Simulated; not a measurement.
# doublet GeO+ at 6 levels

Aim: a comparison of 6 runs (U-wB97M-V/STO-3G, U-wB97X/STO-3G, UB3LYP/STO-3G, UBHLYP/STO-3G, UBCCD(T)/STO-3G, UCCSD(T)/STO-3G) of doublet GeO+. 

Program for the calculation: unnamed code.

69 further runs of the same task are left out: 29 that didn't finish, 40 set aside as unsound or not needed.

## Step 1: The structure to begin with

GeO+ has 2 atoms, charge +1, and is taken as a doublet. SMILES of the parent species: `[O]=[Ge]`. Geometry: a GFN2-xTB relaxation, a rough one for these elements and not checked as a minimum. That shape belongs to the parent species and isn't relaxed for this state.

Bond lengths: O1–Ge2 1.576 Å.

## Step 2: A single-point energy at U-wB97M-V/STO-3G (run 1)

File run.yaml:

```yaml
crystal:
  periodic: [false, false, false]
  atoms:
    - {symbol: O, position_ang: [0.000000, 0.000000, 0.000000]}
    - {symbol: Ge, position_ang: [0.000000, 0.000000, 1.576490]}
basis:
  gaussian:
    orbitals: STO-3G
total_charge: 1
magnetization:
  spin_polarized: true
  initial_magnetization: 1
hamiltonian:
  xc: {name: wB97M-V}
accuracy: high
```

Command:

```sh
dft run run.yaml --threads 1 --pin off --max-ram 2610MiB --events-out events.jsonl --progress --plain --runs-dir runs
```

Standard output:

```text
Warning: RAYON_NUM_THREADS=1 ignored (pool sized by the plan → 1); use --threads N
Functional definition: wB97M-V
  name "wB97M-V"
  parameter omega = 0.3/bohr
  parameter cx = 0.15
  parameter cx01 = 1.007
  parameter cx10 = 0.259
  parameter css00 = 0.443
  parameter css04 = -1.437
  parameter css10 = -4.535
  parameter css20 = -3.390
  parameter css43 = 4.278
  parameter cos00 = 1.000
  parameter cos10 = 1.358
  parameter cos20 = 2.924
  parameter cos21 = -8.812
  parameter cos60 = -1.390
  parameter cos61 = 9.142
  parameter b = 6.0
  parameter c = 0.01
  gx(w, u) = 1 - cx + cx01*u + cx10*w
  gss(w, u) = css00 + css04*u^4 + css10*w + css20*w^2 + css43*w^4*u^3
  gos(w, u) = cos00 + cos10*w + (cos20 + cos21*u)*w^2 + (cos60 + cos61*u)*w^6
  exchange = spin_sum(e_x_unif_sr(omega)*gx(b97_w, b97_u_x)) + cx*exact_x_sr(omega) + exact_x_lr(omega)
  correlation = spin_sum(e_c_pw_mod_same_spin*gss(b97_w, b97_u_same))
      + integral(e_c_pw_mod_opposite_spin*gos(b97_w_opposite, b97_u_opposite)) + vv10(b, c)
303 factors; integrals over basis functions are off by at most 2.6e-8 eV
92 factors; integrals over basis functions are off by at most 1.1e-9 eV
mean field evaluation 1: about -57855.9391 eV, gradient 4.8e1 eV
mean field evaluation 2: about -57747.5641 eV, gradient 1.2e2 eV
mean field evaluation 4: about -57878.8023 eV, gradient 4.3e0 eV
mean field evaluation 8: about -57878.9152 eV, gradient 1.7e-1 eV
mean field evaluation 16: about -57878.9174 eV, gradient 3.3e-4 eV
mean field evaluation 32: about -57878.9174 eV, gradient 1.5e-8 eV
mean field -57878.91737831 eV, -2127.0109819135 hartree, gradient 1.4e-8 eV, S^2 0.756338; 1 other end points of the search recorded, 0 dependent functions left out
reference -57878.91737997 eV, -2127.0109819747 hartree; 20, 19 occupied and 3, 4 virtual orbitals, 303 factors
Total energy: -57878.91737997 eV, -2127.0109819747 hartree
```

It took 18 s on 1 thread of Arm Neoverse V1, shared host; peak memory 0.36 GiB.

## Step 3: A single-point energy at U-wB97X/STO-3G (run 2)

File in.yaml:

```yaml
crystal:
  periodic: [false, false, false]
  atoms:
    - {symbol: O, position_ang: [0.000000, 0.000000, 0.000000]}
    - {symbol: Ge, position_ang: [0.000000, 0.000000, 1.576490]}
basis:
  gaussian: {orbitals: STO-3G}
total_charge: 1
magnetization: {spin_polarized: true, initial_magnetization: 1}
hamiltonian: {xc: {name: wB97X}}
accuracy: high
```

Command:

```sh
dft run in.yaml --threads 1 --pin off --max-ram 2610MiB --events-out events.jsonl --progress --plain --runs-dir runs
```

Standard output (excerpt; [...] marks lines left out):

```text
Warning: RAYON_NUM_THREADS=1 ignored (pool sized by the plan → 1); use --threads N
Functional definition: wB97X
  name "wB97X"
[...]
      + exact_x_lr(omega)
[...]
      + integral(e_c_pw_opposite_spin*poly(b97_u_opposite, 1, cos1, cos2, cos3, cos4))
303 factors; integrals over basis functions are off by at most 2.6e-8 eV
92 factors; integrals over basis functions are off by at most 1.1e-9 eV
[...]
mean field -57877.47882500 eV, -2126.9581160546 hartree, gradient 3.0e-8 eV, S^2 0.759749; 1 other end points of the search recorded, 0 dependent functions left out
reference -57877.47882394 eV, -2126.9581160155 hartree; 20, 19 occupied and 3, 4 virtual orbitals, 303 factors
Total energy: -57877.47882394 eV, -2126.9581160155 hartree
```

It took 7.8 s on 1 thread of Arm Neoverse V1, shared host; peak memory 0.3 GiB.

Runs 3 to 5 aren't shown in full; the table further down has their settings and results.

## Step 4: The energy at UCCSD(T)/STO-3G (run 6)

File input.yaml:

```yaml
crystal:
  periodic: [false, false, false]
  atoms:
    - {symbol: O, position_ang: [0.000000, 0.000000, 0.000000]}
    - {symbol: Ge, position_ang: [0.000000, 0.000000, 1.576490]}
basis:
  gaussian: {orbitals: STO-3G}
total_charge: 1
magnetization: {spin_polarized: true, initial_magnetization: 1}
correlation: {method: ccsd_t, frozen_orbitals: {Ge: 9, O: 1}}
accuracy: high
scf: {omitted_lower_state_checks: [cluster_reference, increment]}
```

Command:

```sh
dft run input.yaml --threads 1 --pin off --max-ram 2610MiB --events-out events.jsonl --progress --plain --runs-dir runs
```

Standard output:

```text
Warning: RAYON_NUM_THREADS=1 ignored (pool sized by the plan → 1); use --threads N
[... 19 lines left out ...]
10 core orbitals not correlated: weight in the atoms' cores, before any rotation towards them, 1.000 or more for the frozen orbitals, at most 0.000 for the correlated occupied ones
[... 51 lines left out ...]
Total energy: -57835.52031362 eV, -2125.4161692017 hartree
Checks for a lower state left out: cluster_reference, increment
```

It took 1.5 s on 1 thread of Arm Neoverse V1, shared host.

## Step 5: All runs side by side

```csv
run,level,frozen core orbitals,energy (Eh),⟨S²⟩,wall time
1,U-wB97M-V/STO-3G,–,-2127.010982,0.756,18 s
2,U-wB97X/STO-3G,–,-2126.958116,0.760,7.8 s
3,UB3LYP/STO-3G,–,-2126.911589,0.756,2.6 s
4,UBHLYP/STO-3G,–,-2126.955990,0.771,1.6 s
5,UBCCD(T)/STO-3G,10,-2125.416009,0.851,1.7 s
6,UCCSD(T)/STO-3G,10,-2125.416169,0.851,1.5 s
```

## Step 6: What came out

```
                                           quantity           value
                                run 6: total energy  -2125.41617 Eh
run 6: correlation energy (10 core orbitals frozen)       -76.1 mEh
                              run 6: (T) correction       -6.06 mEh
           run 6: ⟨S²⟩ of the reference determinant           0.851
                               run 6: T1 diagnostic           0.075
```

**Reading.** Totals of different functionals can't be ranked against each other. In runs 1, 2, 3, 4, 5, 6 the basis is minimal, so the values are rough. Spin contamination of the reference: run 5 ⟨S²⟩ = 0.85, run 6 ⟨S²⟩ = 0.85. All runs together took 33 s, the longest 18 s.
